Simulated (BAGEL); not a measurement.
# CH3BF2S (methylthiodifluoroborane): HF/6-31G(d) (density fitting with qzvpp-jkfit, spherical functions)

What is the energy change on altering one bond length of CH3BF2S (methylthiodifluoroborane) at HF/6-31G* (density fitting with qzvpp-jkfit, spherical functions)? 

Program for the calculation: BAGEL 1.2.2.

1 further run of the same task is left out (set aside as unsound or not needed). Runs told in other sessions of the task aren't counted.

## (1) The system as given

The species is CH3BF2S (8 atoms), meant as a singlet with charge 0. As SMILES, `CSB(F)F`. Geometry: relaxed at PBE0-D4/def2-TZVP.

Bond lengths: C1–S2 1.812 Å, S2–B3 1.791 Å, B3–F4 1.320 Å, B3–F5 1.323 Å, C1–H6 1.088 Å, C1–H7 1.089 Å, C1–H8 1.088 Å. Angles: C1–S2–B3 101.2°, S2–B3–F4 119.6°, S2–B3–F5 122.5°, F4–B3–F5 117.9°, S2–C1–H6 110.8°, S2–C1–H7 106.5°, S2–C1–H8 110.8°, H6–C1–H7 109.3°, H6–C1–H8 110.0°, H7–C1–H8 109.3°.

## (2) The energy at HF/6-31G(d) (density fitting with qzvpp-jkfit, spherical functions)

input.json reads:

```json
{ "bagel" : [

{
  "title" : "molecule",
  "basis" : "6-31gs.json",
  "df_basis" : "qzvpp-jkfit",
  "angstrom" : "true",
  "geometry" : [
    { "atom" : "C", "xyz" : [      -0.803300,       0.136900,       0.921900 ] },
    { "atom" : "S", "xyz" : [       0.719300,      -0.779600,       0.569900 ] },
    { "atom" : "B", "xyz" : [       1.068100,      -0.245300,      -1.103500 ] },
    { "atom" : "F", "xyz" : [       2.133800,      -0.711800,      -1.727700 ] },
    { "atom" : "F", "xyz" : [       0.295400,       0.609600,      -1.753200 ] },
    { "atom" : "H", "xyz" : [      -0.637500,       1.209000,       0.840300 ] },
    { "atom" : "H", "xyz" : [      -1.080700,      -0.107300,       1.946100 ] },
    { "atom" : "H", "xyz" : [      -1.603000,      -0.168600,       0.250500 ] }
  ]
},

{
  "title" : "hf"
},

{
  "title" : "print",
  "file" : "orbitals.molden",
  "orbitals" : "true"
}

]}
```

The basis set 6-31G* is read from a file made from the Basis Set Exchange's data (not shown).

Run with:

```sh
BAGEL_NUM_THREADS=1 BAGEL input.json > input.out
```

The program printed:

```text
* using 1 threads per process

  ===============================================================
  ===============================================================

  *** Geometry ***

  { "atom" : "C", "xyz" : [     -1.518017,      0.258704,      1.742139 ] },
  { "atom" : "S", "xyz" : [      1.359280,     -1.473230,      1.076955 ] },
  { "atom" : "B", "xyz" : [      2.018416,     -0.463550,     -2.085313 ] },
  { "atom" : "F", "xyz" : [      4.032298,     -1.345107,     -3.264880 ] },
  { "atom" : "F", "xyz" : [      0.558225,      1.151977,     -3.313068 ] },
  { "atom" : "H", "xyz" : [     -1.204700,      2.284679,      1.587937 ] },
  { "atom" : "H", "xyz" : [     -2.042227,     -0.202768,      3.677596 ] },
  { "atom" : "H", "xyz" : [     -3.029231,     -0.318608,      0.473376 ] },

  Number of auxiliary basis functions:      486

  Since a DF basis is specified, we compute 2- and 3-index integrals:
    o Being stored without compression. Storage requirement is 0.025 GB

  Number of basis functions:       80
  Number of electrons      :       48

    * METHOD: MOLECULE                             0.20

  *** RHF ***

  === Nuclear Repulsion ===
   215.6601556498

      * DIIS with orbital gradients will be used.

  === RHF iteration (6-31gs.json) ===
      0       -660.64860381          0.01982473           0.05
      1       -660.78051264          0.01195264           0.05
      2       -660.83645295          0.00132494           0.05
      3       -660.83774102          0.00018182           0.05
      4       -660.83777018          0.00006131           0.05
      5       -660.83777376          0.00001633           0.05
      6       -660.83777402          0.00000501           0.05
      7       -660.83777405          0.00000151           0.05
      8       -660.83777405          0.00000048           0.05
      9       -660.83777405          0.00000020           0.05
     10       -660.83777405          0.00000006           0.05
     11       -660.83777405          0.00000002           0.05
     12       -660.83777405          0.00000001           0.05
    * SCF iteration converged.

    * Permanent dipole moment:
           (    0.662021,    -0.293820,    -0.377168) a.u.

    * METHOD: HF                                   0.81

    * METHOD: PRINT                                0.01

  ===============================================================
```

Wall time 1.1 s (1 thread of Arm Neoverse V2, shared host).

## (3) The distorted shape

input.json reads:

```json
{ "bagel" : [

{
  "title" : "molecule",
  "basis" : "6-31gs.json",
  "df_basis" : "qzvpp-jkfit",
  "angstrom" : true,
  "geometry" : [
    { "atom" : "C", "xyz" : [      -2.082164,       0.696711,       1.670954 ] },
    { "atom" : "S", "xyz" : [      -0.559564,      -0.219789,       1.318954 ] },
    { "atom" : "B", "xyz" : [      -0.210764,       0.314511,      -0.354446 ] },
    { "atom" : "F", "xyz" : [       2.133800,      -0.711800,      -1.727700 ] },
    { "atom" : "F", "xyz" : [      -0.983464,       1.169411,      -1.004146 ] },
    { "atom" : "H", "xyz" : [      -1.916364,       1.768811,       1.589354 ] },
    { "atom" : "H", "xyz" : [      -2.359564,       0.452511,       2.695154 ] },
    { "atom" : "H", "xyz" : [      -2.881864,       0.391211,       0.999554 ] }
  ]
},

{
  "title" : "hf"
},

{
  "title" : "print",
  "file" : "orbitals.molden",
  "orbitals" : true
}

]}
```

The basis set 6-31G* is read from a file made from the Basis Set Exchange's data (not shown).

Run with:

```sh
BAGEL_NUM_THREADS=1 BAGEL input.json > input.out
```

The program printed:

```text
* using 1 threads per process

  ===============================================================
  ===============================================================

  *** Geometry ***

  { "atom" : "C", "xyz" : [     -3.934720,      1.316593,      3.157645 ] },
  { "atom" : "S", "xyz" : [     -1.057423,     -0.415341,      2.492462 ] },
  { "atom" : "B", "xyz" : [     -0.398286,      0.594340,     -0.669806 ] },
  { "atom" : "F", "xyz" : [      4.032298,     -1.345107,     -3.264880 ] },
  { "atom" : "F", "xyz" : [     -1.858478,      2.209867,     -1.897561 ] },
  { "atom" : "H", "xyz" : [     -3.621403,      3.342568,      3.003444 ] },
  { "atom" : "H", "xyz" : [     -4.458930,      0.855122,      5.093103 ] },
  { "atom" : "H", "xyz" : [     -5.445934,      0.739282,      1.888883 ] },

  Number of auxiliary basis functions:      486

  Since a DF basis is specified, we compute 2- and 3-index integrals:
    o Being stored without compression. Storage requirement is 0.025 GB

  Number of basis functions:       80
  Number of electrons      :       48

    * METHOD: MOLECULE                             0.20

  *** RHF ***

  === Nuclear Repulsion ===
   186.0253439584

      * DIIS with orbital gradients will be used.

  === RHF iteration (6-31gs.json) ===
      0       -660.19254943          0.02280635           0.05
      1       -659.70264850          0.03616393           0.05
      2       -660.51130548          0.00595242           0.05
      3       -660.53496860          0.00207191           0.05
      4       -660.53775016          0.00046580           0.05
      5       -660.53810872          0.00022906           0.05
      6       -660.53817717          0.00009294           0.05
      7       -660.53819463          0.00003462           0.05
      8       -660.53819763          0.00001223           0.05
      9       -660.53819814          0.00000883           0.05
     10       -660.53819858          0.00000478           0.05
     11       -660.53819869          0.00000153           0.05
     12       -660.53819870          0.00000057           0.05
     13       -660.53819870          0.00000023           0.05
     14       -660.53819870          0.00000009           0.05
     15       -660.53819870          0.00000004           0.05
     16       -660.53819870          0.00000002           0.05
     17       -660.53819870          0.00000001           0.05
     18       -660.53819870          0.00000001           0.05
    * SCF iteration converged.

    * Permanent dipole moment:
           (    3.304990,    -1.281741,    -2.287139) a.u.

    * METHOD: HF                                   1.15

    * METHOD: PRINT                                0.01

  ===============================================================
```

Run time: 1.5 s. Hardware: 1 thread of Arm Neoverse V2, shared host.

## (4) Summary of results

At HF/6-31G* (density fitting with qzvpp-jkfit, spherical functions):

| quantity | value |
| --- | --- |
| first shape: total energy | -660.83777 Eh |
| first shape: dipole moment | 2.08 D |
| first shape: HOMO energy | -10.48 eV |
| first shape: LUMO energy | 4.64 eV |
| first shape: HOMO–LUMO gap | 15.11 eV |
| distorted shape: total energy | -660.53820 Eh |
| distorted shape: dipole moment | 10.72 D |
| distorted shape: HOMO energy | -9.72 eV |
| distorted shape: LUMO energy | -0.93 eV |
| distorted shape: HOMO–LUMO gap | 8.79 eV |
| energy change with the B3–F4 bond stretched from 1.320 to 2.905 Å | 8.152 eV |

With the B3–F4 bond stretched from 1.320 to 2.905 Å the energy rises by 8.15 eV (787 kJ/mol). The first shape isn't relaxed at this level, so the change isn't measured from a minimum. A restricted reference can't describe the breaking bond well at this length.
